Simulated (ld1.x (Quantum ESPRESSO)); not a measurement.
# Germanium: generating and testing an RRKJ potential

Do these settings give a usable potential? It is generated, then checked for transferability, scattering, ghosts and hardness.

Method: ld1.x (Quantum ESPRESSO) 7.5, PBE, scalar-relativistic.

### 1 Settings

The settings as typed:

```
element                 : germanium (Ge, Z = 32)
type                    : norm-conserving RRKJ (Kleinman–Bylander form)
frozen core             : [Ar]
valence charge          : 14
reference configuration : 3d10 4s2 4p2
partial waves           : 4s (bound): rc 1.85 bohr; 3d (bound): rc 0.55 bohr; 4p (bound): rc 2.40 bohr
local potential         : the p channel
core correction         : not asked for
```

The outer shells as boxes (Hund's rule for the drawing; the calculation is spin-unpolarised):

```
[Ar] core
3d [↑↓][↑↓][↑↓][↑↓][↑↓]
4s [↑↓]
4p [↑ ][↑ ][  ]
```

The nodes and maxima of the atom's own shells, from an earlier all-electron run, set the scale for the radii.

All-electron outer shells of the reference configuration (PBE, scalar-relativistic, ld1.x):

```csv
shell,level (eV),outermost node (bohr),outermost maximum (bohr)
3s,-168.49,0.26,0.54
3p,-115.62,0.23,0.54
3d,-29.31,–,0.50
4s,-11.73,0.77,1.75
4p,-3.90,0.82,2.22
```

### 2 The generation run

Input file Ge.in:

```
 &input
   title='Ge', zed=32., rel=1, dft='PBE', iswitch=3,
   config='[Ar] 3d10 4s2 4p2',
   nld=3, rlderiv=2.60, eminld=-4.0, emaxld=5.0, deld=0.02
 /
 &inputp
   pseudotype=2, tm=.false., rho0=0.01, lloc=1,
   nlcc=.false.,
   file_pseudopw='Ge.UPF', file_wfcaegen='ae.wfc', file_wfcncgen='nc.wfc', file_beta='beta', file_chi='chi'
 /
3
4S  1  0   2.00   0.00  1.85  1.85  0.0
3D  3  2  10.00   0.00  0.55  0.55  0.0
4P  2  1   2.00   0.00  2.40  2.40  0.0
 &test
   configts(1)='3d10 4s2 4p2'
 /
```

The run is started by

```bash
$ ld1.x < Ge.in > Ge.out
```

The output, Ge.out (without the banner and most projector matrices):

```text
     Program LD1 v.7.5
     --------------------------- All-electron run ----------------------------

     Ge
     scalar relativistic calculation

     atomic number is 32.00
     dft =PBE   lsd =0 sic =0 latt =0  beta=0.20 tr2=1.0E-14
     Exchange-correlation= PBE
                           (   1   4   3   4   0   0   0)
     mesh =1207 r(mesh) = 100.41023 a.u. xmin = -7.00 dx = 0.01250
     1 Ry =  13.60569312 eV, c = 137.03599908

     n l     nl                  e(Ry)          e(Ha)          e(eV)
     1 0     1S 1( 2.00)      -805.6314      -402.8157    -10961.1741
     2 0     2S 1( 2.00)      -100.8250       -50.4125     -1371.7939
     2 1     2P 1( 6.00)       -88.1036       -44.0518     -1198.7111
     3 0     3S 1( 2.00)       -12.3839        -6.1919      -168.4909
     3 1     3P 1( 6.00)        -8.4979        -4.2490      -115.6205
     3 2     3D 1(10.00)        -2.1543        -1.0772       -29.3109
     4 0     4S 1( 2.00)        -0.8622        -0.4311       -11.7311
     4 1     4P 1( 2.00)        -0.2863        -0.1431        -3.8953

     final scf error:  3.0E-15 reached in  36 iterations

     Etot =   -4197.669992 Ry,   -2098.834996 Ha,  -57112.209742 eV

     Ekin =    4273.695468 Ry,    2136.847734 Ha,   58146.589038 eV
     Encl =  -10116.689522 Ry,   -5058.344761 Ha, -137644.573051 eV
     Eh   =    1804.321722 Ry,     902.160861 Ha,   24549.047641 eV
     Exc  =    -158.997660 Ry,     -79.498830 Ha,   -2163.273369 eV

     normalization and overlap integrals

     s(1S/1S) =  1.000000  <r> =   0.0470  <r2> =    0.0030  r(max) =   0.0309
     s(2S/2S) =  1.000000  <r> =   0.2100  <r2> =    0.0520  r(max) =   0.1754
     s(2P/2P) =  1.000000  <r> =   0.1837  <r2> =    0.0414  r(max) =   0.1418
     s(3S/3S) =  1.000000  <r> =   0.6242  <r2> =    0.4495  r(max) =   0.5402
     s(3P/3P) =  1.000000  <r> =   0.6470  <r2> =    0.4929  r(max) =   0.5402
     s(3D/3D) =  1.000000  <r> =   0.7365  <r2> =    0.6969  r(max) =   0.5012
     s(4S/4S) =  1.000000  <r> =   2.1162  <r2> =    5.1841  r(max) =   1.7494
     s(4P/4P) =  1.000000  <r> =   2.8993  <r2> =   10.0650  r(max) =   2.2184

     ------------------------ End of All-electron run ------------------------

     --------------------- Generating NC pseudopotential ---------------------

      Generating local pot.: lloc=1, matching radius rcloc =   2.4000

      Wfc   4S  rcut= 1.839  Estimated cut-off energy=       13.37 Ry
      Using 4 Bessel functions for this wfc, rho(0) = 0.010
      This function has    0 nodes for 0 < r <    1.839

      Wfc   3D  rcut= 0.554  Estimated cut-off energy=      750.48 Ry
      This function has    0 nodes for 0 < r <    0.554

     ------------------- End of pseudopotential generation -------------------

     [... the all-electron block is printed once more ...]


     Computing logarithmic derivative in   2.59357
     Computing logarithmic derivative in   2.59357
     Computing the partial wave expansion
     R is outside the sphere for l=    0 j= 0.00
       no projector for channel:   1
     R is outside the sphere for l=    2 j= 0.00

     ---------------------- Testing the pseudopotential ----------------------

     Ge
     scalar relativistic calculation

     atomic number is 32.00   valence charge is 14.00
     dft =PBE   lsd =0 sic =0 latt =0  beta=0.20 tr2=1.0E-14
     mesh =1207 r(mesh) = 100.41023 xmin = -7.00 dx = 0.01250

     n l     nl             e AE (Ry)        e PS (Ry)    De AE-PS (Ry)
     3 2     3D   1(10.00)       -2.15431       -2.15431       -0.00000
     1 0     4S   1( 2.00)       -0.86222       -0.86222        0.00000
     2 1     4P   1( 2.00)       -0.28630       -0.28630        0.00000

     eps = 7.3E-15  iter = 17

     Etot =   -4197.669992 Ry,   -2098.834996 Ha,  -57112.209742 eV
     Etotps =  -186.237592 Ry,     -93.118796 Ha,   -2533.891531 eV

     Ekin =     288.149871 Ry,     144.074936 Ha,    3920.478723 eV
     Encl =    -329.025025 Ry,    -164.512512 Ha,   -4476.613514 eV
     Ehrt =     169.332080 Ry,      84.666040 Ha,    2303.880321 eV
     Ecxc =     -23.127993 Ry,     -11.563996 Ha,    -314.672372 eV
     Epseu=    -291.566527 Ry,    -145.783263 Ha,   -3966.964689 eV

     ---------------------- End of pseudopotential test ----------------------
```

Run time: 2.9 s. Hardware: 1 thread, shared host. This counts the later configuration tests of the new file too.

All-electron and pseudo partial waves u(r) = r·R(r), from the program's wave files:

| r (bohr) | 4s AE | 4s PS | 3d AE | 3d PS |
| --- | --- | --- | --- | --- |
| 0.120 | 0.1982 | 0.0298 | 0.2404 | 0.1436 |
| 0.240 | 0.0269 | 0.0581 | 0.7260 | 0.6843 |
| 0.360 | -0.2642 | 0.0860 | 1.0427 | 1.0815 |
| 0.480 | -0.3461 | 0.1178 | 1.1498 | 1.1557 |
| 0.600 | -0.2532 | 0.1597 | 1.1205 | 1.1205 |
| 0.720 | -0.0776 | 0.2178 | 1.0255 | 1.0255 |
| 0.840 | 0.1166 | 0.2942 | 0.9070 | 0.9070 |
| 0.960 | 0.2959 | 0.3856 | 0.7865 | 0.7865 |
| 1.080 | 0.4458 | 0.4834 | 0.6740 | 0.6740 |
| 1.200 | 0.5628 | 0.5762 | 0.5732 | 0.5732 |
| 1.320 | 0.6484 | 0.6536 | 0.4852 | 0.4852 |
| 1.440 | 0.7062 | 0.7095 | 0.4095 | 0.4095 |
| 1.560 | 0.7408 | 0.7429 | 0.3449 | 0.3449 |
| 1.680 | 0.7564 | 0.7570 | 0.2901 | 0.2901 |
| 1.800 | 0.7568 | 0.7568 | 0.2439 | 0.2439 |
| 1.920 | 0.7452 | 0.7452 | 0.2048 | 0.2048 |
| 2.040 | 0.7247 | 0.7247 | 0.1719 | 0.1719 |
| 2.160 | 0.6975 | 0.6975 | 0.1443 | 0.1443 |
| 2.280 | 0.6656 | 0.6656 | 0.1210 | 0.1210 |
| 2.400 | 0.6306 | 0.6306 | 0.1014 | 0.1014 |
| 2.520 | 0.5939 | 0.5939 | 0.0850 | 0.0850 |
| 2.640 | 0.5564 | 0.5564 | 0.0712 | 0.0712 |
| 2.760 | 0.5190 | 0.5190 | 0.0597 | 0.0597 |
| 2.880 | 0.4822 | 0.4822 | 0.0500 | 0.0500 |
| 3.000 | 0.4465 | 0.4465 | 0.0418 | 0.0418 |
| 3.120 | 0.4122 | 0.4122 | 0.0350 | 0.0350 |

### 3 Testing the new file in other configurations

Input file Ge.test.in:

```
 &input
   title='Ge', zed=32., rel=1, dft='PBE', iswitch=2,
   config='[Ar] 3d10 4s2 4p2'
 /
 &test
   file_pseudo='Ge.UPF', nconf=8,
   configts(1)='3d10 4s2 4p2',
   configts(2)='3d10 4s2 4p1',
   configts(3)='3d10 4s2 4p0',
   configts(4)='3d10 4s1 4p0',
   configts(5)='3d9 4s2 4p3',
   configts(6)='3d10 4s0 4p4',
   configts(7)='3d9 4s2 4p2',
   configts(8)='3d10 4s1 4p3'
 /
```

The run is started by

```bash
$ ld1.x < Ge.test.in > Ge.test.out
```

Ge.test.out, the pseudopotential blocks, each with the warnings that came before it:

```text
     Warning: n=3, l=2 expected 0 nodes, found 1
     ---------------------- Testing the pseudopotential ----------------------

     Ge
     scalar relativistic calculation

     atomic number is 32.00   valence charge is 14.00
     dft =PBE   lsd =0 sic =0 latt =0  beta=0.20 tr2=1.0E-14
     mesh =1207 r(mesh) = 100.41023 xmin = -7.00 dx = 0.01250

     n l     nl             e AE (Ry)        e PS (Ry)    De AE-PS (Ry)
     3 2     3D   1(10.00)       -2.15431       -2.15431       -0.00000
     1 0     4S   1( 2.00)       -0.86222       -0.86222        0.00000
     2 1     4P   1( 2.00)       -0.28630       -0.28630        0.00000

     eps = 6.5E-15  iter = 26

     Etot =   -4197.669992 Ry,   -2098.834996 Ha,  -57112.209742 eV
     Etotps =  -186.237593 Ry,     -93.118796 Ha,   -2533.891534 eV

     Ekin =     288.149871 Ry,     144.074936 Ha,    3920.478725 eV
     Encl =    -329.025025 Ry,    -164.512512 Ha,   -4476.613516 eV
     Ehrt =     169.332080 Ry,      84.666040 Ha,    2303.880323 eV
     Ecxc =     -23.127993 Ry,     -11.563996 Ha,    -314.672372 eV
     Epseu=    -291.566527 Ry,    -145.783264 Ha,   -3966.964694 eV

     ---------------------- End of pseudopotential test ----------------------

     ---------------------- Testing the pseudopotential ----------------------

     Ge
     [...]
     n l     nl             e AE (Ry)        e PS (Ry)    De AE-PS (Ry)
     3 2     3D   1(10.00)       -2.81637       -2.81383       -0.00254
     1 0     4S   1( 2.00)       -1.45956       -1.45962        0.00006
     2 1     4P   1( 1.00)       -0.82628       -0.82638        0.00010

     eps = 9.3E-15  iter = 23

     Etot =   -4197.122869 Ry,   -2098.561434 Ha,  -57104.765750 eV
     Etotps =  -185.690391 Ry,     -92.845195 Ha,   -2526.446472 eV
     dEtot_ae =       0.547123 Ry
     dEtot_ps =       0.547202 Ry,   Delta E=      -0.000079 Ry

     [...]
     ---------------------- End of pseudopotential test ----------------------

     ---------------------- Testing the pseudopotential ----------------------

     Ge
     [...]
     n l     nl             e AE (Ry)        e PS (Ry)    De AE-PS (Ry)
     3 2     3D   1(10.00)       -3.61570       -3.61079       -0.00491
     1 0     4S   1( 2.00)       -2.14976       -2.15052        0.00075
     2 1     4P   1( 0.00)       -1.45571       -1.45694        0.00123

     eps = 2.1E-15  iter = 20

     Etot =   -4195.988126 Ry,   -2097.994063 Ha,  -57089.326796 eV
     Etotps =  -184.554969 Ry,     -92.277484 Ha,   -2510.998267 eV
     dEtot_ae =       1.681865 Ry
     dEtot_ps =       1.682624 Ry,   Delta E=      -0.000759 Ry

     [...]
     ---------------------- End of pseudopotential test ----------------------

     ---------------------- Testing the pseudopotential ----------------------

     Ge
     [...]
     n l     nl             e AE (Ry)        e PS (Ry)    De AE-PS (Ry)
     3 2     3D   1(10.00)       -4.63739       -4.62465       -0.01274  !
     1 0     4S   1( 1.00)       -2.97339       -2.96942       -0.00397
     2 1     4P   1( 0.00)       -2.20993       -2.21072        0.00079

     eps = 1.1E-15  iter = 15

     Etot =   -4193.431031 Ry,   -2096.715516 Ha,  -57054.535744 eV
     Etotps =  -181.998511 Ry,     -90.999256 Ha,   -2476.215894 eV
     dEtot_ae =       4.238961 Ry
     dEtot_ps =       4.239081 Ry,   Delta E=      -0.000121 Ry

     [...]
     ---------------------- End of pseudopotential test ----------------------

     ---------------------- Testing the pseudopotential ----------------------

     Ge
     [...]
     n l     nl             e AE (Ry)        e PS (Ry)    De AE-PS (Ry)
     3 2     3D   1( 9.00)       -2.87521       -3.02805        0.15284  !
     1 0     4S   1( 2.00)       -1.03148       -1.02707       -0.00441
     2 1     4P   1( 3.00)       -0.37973       -0.37787       -0.00186

     eps = 4.4E-15  iter = 25

     Etot =   -4195.492471 Ry,   -2097.746235 Ha,  -57082.583059 eV
     Etotps =  -183.984784 Ry,     -91.992392 Ha,   -2503.240516 eV
     dEtot_ae =       2.177521 Ry
     dEtot_ps =       2.252808 Ry,   Delta E=      -0.075287 Ry

     [...]
     ---------------------- End of pseudopotential test ----------------------

     ---------------------- Testing the pseudopotential ----------------------

     Ge
     [...]
     n l     nl             e AE (Ry)        e PS (Ry)    De AE-PS (Ry)
     3 2     3D   1(10.00)       -2.40106       -2.39678       -0.00428
     1 0     4S   1( 0.00)       -0.99555       -0.99313       -0.00241
     2 1     4P   1( 4.00)       -0.38263       -0.38217       -0.00046

     eps = 4.9E-15  iter = 16

     Etot =   -4196.479660 Ry,   -2098.239830 Ha,  -57096.014458 eV
     Etotps =  -185.048829 Ry,     -92.524414 Ha,   -2517.717578 eV
     dEtot_ae =       1.190331 Ry
     dEtot_ps =       1.188764 Ry,   Delta E=       0.001568 Ry

     [...]
     ---------------------- End of pseudopotential test ----------------------

     ---------------------- Testing the pseudopotential ----------------------

     Ge
     [...]
     n l     nl             e AE (Ry)        e PS (Ry)    De AE-PS (Ry)
     3 2     3D   1( 9.00)       -3.58009       -3.72971        0.14962  !
     1 0     4S   1( 2.00)       -1.67091       -1.66458       -0.00633  !
     2 1     4P   1( 2.00)       -0.96867       -0.96599       -0.00268

     eps = 5.0E-15  iter = 23

     Etot =   -4194.826643 Ry,   -2097.413321 Ha,  -57073.524006 eV
     Etotps =  -183.321268 Ry,     -91.660634 Ha,   -2494.212913 eV
     dEtot_ae =       2.843349 Ry
     dEtot_ps =       2.916325 Ry,   Delta E=      -0.072976 Ry

     [...]
     ---------------------- End of pseudopotential test ----------------------

     ---------------------- Testing the pseudopotential ----------------------

     Ge
     [...]
     n l     nl             e AE (Ry)        e PS (Ry)    De AE-PS (Ry)
     3 2     3D   1(10.00)       -2.28210       -2.28066       -0.00144
     1 0     4S   1( 1.00)       -0.93246       -0.93159       -0.00087
     2 1     4P   1( 3.00)       -0.33685       -0.33674       -0.00011

     eps = 5.4E-15  iter = 29

     Etot =   -4197.084042 Ry,   -2098.542021 Ha,  -57104.237489 eV
     Etotps =  -185.651934 Ry,     -92.825967 Ha,   -2525.923239 eV
     dEtot_ae =       0.585950 Ry
     dEtot_ps =       0.585659 Ry,   Delta E=       0.000291 Ry

     [...]
     ---------------------- End of pseudopotential test ----------------------
```

Excitation and ionisation energies from 3d10 4s2 4p2, with the error of the potential.

| valence configuration | charge | ΔE all-electron (eV) | error AE − PS (meV) |
| --- | --- | --- | --- |
| 3d10 4s2 4p1 | +1 | 7.444 | -1.1 |
| 3d10 4s2 4p0 | +2 | 22.883 | -10 |
| 3d10 4s1 4p0 | +3 | 57.674 | -1.6 |
| 3d9 4s2 4p3 | 0 | 29.627 | -1024 |
| 3d10 4s0 4p4 | 0 | 16.195 | +21 |
| 3d9 4s2 4p2 | +1 | 38.686 | -993 |
| 3d10 4s1 4p3 | 0 | 7.972 | +4.0 |

### 4 Does it scatter like the atom?

Taken from the files of the generation run. The phase is arctan(r·u′/u) with u = r·R, unwrapped, with energies in Ry. A pole is an energy at which the radial function vanishes at the test radius. The pseudo phase is shifted by a multiple of π to meet the all-electron one at the reference energy. Levels narrower than the energy grid can be missing from the poles. The last column is the largest difference on the grid between −1 and +1 Ry.

```tsv
channel	radius (bohr)	reference (Ry)	poles AE	poles PS	window around the reference with phases within 0.05 rad (Ry)	largest difference near zero (rad)
s	2.59	-0.86	0.07	0.08	below 2.3	0.005
p	2.59	-0.29	1.20	1.17	below 2.8	0.004
d	2.59	-2.15	-2.13, 3.21	-2.13, 4.17	below 0.1	0.293
```

Phases (rad) along the scan:

| E (Ry) | d AE | d PS | s AE | s PS |
| --- | --- | --- | --- | --- |
| -4.00 | 1.379 | 1.379 | 1.343 | 1.343 |
| -3.52 | 1.366 | 1.366 | 1.319 | 1.319 |
| -3.04 | 1.349 | 1.349 | 1.286 | 1.286 |
| -2.56 | 1.320 | 1.321 | 1.234 | 1.234 |
| -2.08 | -1.727 | -1.725 | 1.139 | 1.139 |
| -1.60 | -1.835 | -1.832 | 0.894 | 0.895 |
| -1.12 | -1.882 | -1.876 | -0.176 | -0.176 |
| -0.64 | -1.945 | -1.934 | -1.256 | -1.256 |
| -0.16 | -2.050 | -2.023 | -1.510 | -1.509 |
| 0.32 | -2.268 | -2.187 | -1.620 | -1.618 |
| 0.80 | -2.855 | -2.562 | -1.695 | -1.690 |
| 1.28 | -3.876 | -3.404 | -1.764 | -1.755 |
| 1.76 | -4.355 | -4.109 | -1.847 | -1.829 |
| 2.24 | -4.544 | -4.399 | -1.976 | -1.933 |
| 2.72 | -4.644 | -4.536 | -2.236 | -2.115 |
| 3.20 | -4.711 | -4.616 | -2.920 | -2.524 |
| 3.68 | -4.764 | -4.670 | -3.874 | -3.385 |
| 4.16 | -4.816 | -4.712 | -4.282 | -4.048 |
| 4.64 | -4.874 | -4.747 | -4.450 | -4.322 |

### 5 Plane-wave convergence, by spherical Bessel functions

A separate test, outside the generator: the pseudo-atom's Hamiltonian at the reference potential is diagonalised in spherical Bessel functions j_l(qr) that vanish at 20 bohr, with q² up to the cutoff.

Even at 400 Ry an occupied level stays 14 mRy from its reference, so no cutoffs are read. Ghost test: ghost state, bound below the all-electron valence or empty levels of the same l: s at -700.0 eV.

### 6 Summary of results

```
                                                quantity                       value
                                                 cutoffs              not determined
                                            bound ghosts             s at -699.96 eV
                            largest test error (AE − PS)  -1024 meV, for 3d9 4s2 4p3
largest phase difference near zero energy, channels read                   0.293 rad
```

A bound ghost (s) makes it unfit for use: electrons can fall into a state that the atom doesn't have. By total energies transferability is poor: the largest error is 1024 meV on 29.6 eV, for 3d9 4s2 4p3. Even at 400 Ry an occupied level stays 14 mRy from its reference, so no cutoffs are read. Of the channels read, d scatters worst near zero energy, by up to 0.29 rad. These are tests on the free atom; a crystal test is still owed.
